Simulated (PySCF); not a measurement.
# C2H2CuN2O2S2 (trans-[Cu(NCS)2(OH)2]2-): the cost of one run

Method: levels as typed in each script, gas phase, geometry from GFN2-xTB; program: PySCF 2.14.0.

## (1) The system as given

11 atoms, charge -2, spin multiplicity 2.

Bond lengths: Cu1–N2 1.957 Å, Cu1–O5 1.849 Å, Cu1–N7 1.957 Å, Cu1–O10 1.845 Å, N2–C3 1.178 Å, C3–S4 1.583 Å, O5–H6 0.961 Å, N7–C8 1.178 Å, C8–S9 1.582 Å, O10–H11 0.961 Å. Angles: N2–Cu1–O5 96.5°, N2–Cu1–N7 144.0°, N2–Cu1–O10 95.4°, O5–Cu1–N7 94.6°, O5–Cu1–O10 140.4°, N7–Cu1–O10 97.5°, Cu1–N2–C3 132.1°, N2–C3–S4 174.9°, Cu1–O5–H6 108.6°, Cu1–N7–C8 131.5°, N7–C8–S9 174.7°, Cu1–O10–H11 108.6°.

Geometry (Å):

```xyz
11

Cu    0.00207    0.13075   -0.17634
N    -1.83765   -0.03502   -0.82140
C    -2.86917   -0.10037   -0.25620
S    -4.31597   -0.20504    0.37781
O     0.21534   -1.64049    0.30823
H    -0.40787   -2.17280   -0.19363
N     1.86167    0.36456   -0.73957
C     2.87798    0.07186   -0.22033
S     4.31159   -0.25886    0.36236
O    -0.23006    1.79545    0.58453
H     0.31478    2.42825    0.10870
```

## (2) Response to an electric field (PBE0/def2-svpd)

The input, input.py:

```python
import numpy as np
from pyscf import gto, scf, dft
from pyscf.scf import atom_ks, atom_hf
from scipy.linalg import block_diag

def solve(mol, dm0=None, hcore=None):
    mf = (dft.UKS if mol.spin else dft.RKS)(mol, xc='pbe0')
    mf.grids.level = 3
    mf = mf.density_fit(auxbasis='def2-universal-jkfit')
    mf.conv_tol, mf.max_cycle = 1e-8, 80
    if hcore is not None:
        mf.get_hcore = lambda *args: hcore
    mf.kernel(dm0)
    if not mf.converged:
        mf = mf.newton().run(mf.mo_coeff, mf.mo_occ, max_cycle=30)
    assert mf.converged, 'SCF not converged'
    return mf

mol = gto.M(atom='''
Cu     0.00207     0.13075    -0.17634
N     -1.83765    -0.03502    -0.82140
C     -2.86917    -0.10037    -0.25620
S     -4.31597    -0.20504     0.37781
O      0.21534    -1.64049     0.30823
H     -0.40787    -2.17280    -0.19363
N      1.86167     0.36456    -0.73957
C      2.87798     0.07186    -0.22033
S      4.31159    -0.25886     0.36236
O     -0.23006     1.79545     0.58453
H      0.31478     2.42825     0.10870
''', basis='def2-svpd', charge=-2, spin=1, verbose=4)
field = np.array([0.0, 0.0, 0.002])  # atomic units
mol.set_common_orig(mol.atom_charges() @ mol.atom_coords() / mol.atom_charges().sum())
mf = solve(mol)
out = dict(dm0=mf.make_rdm1(), d0=mf.dip_moment(unit='AU'), e0=mf.e_tot)
for name, sign in (('p', 1), ('m', -1)):
    h = mf.get_hcore() + sign * np.einsum('x,xij->ij', field, mol.intor('int1e_r'))
    mi = solve(mol, mf.make_rdm1(), h)
    out.update({'dm' + name: mi.make_rdm1(), 'd' + name: mi.dip_moment(unit='AU'), 'e' + name: mi.e_tot})
# spherically averaged free atoms, for the promolecule
atm = atom_ks.get_atm_nrks(mol, xc='pbe0')
pro = block_diag(*[(atm[a[0]][2] * atm[a[0]][3]) @ atm[a[0]][2].T for a in mol._atom])
np.savez('result.npz', pro=pro, **out)
```

The run is started by

```console
OMP_NUM_THREADS=1 python input.py
```

What time and memory should one allow on 1 thread of AMD EPYC (Zen 3), shared host?

About 8.2 min, with a peak of 1.4 GiB.
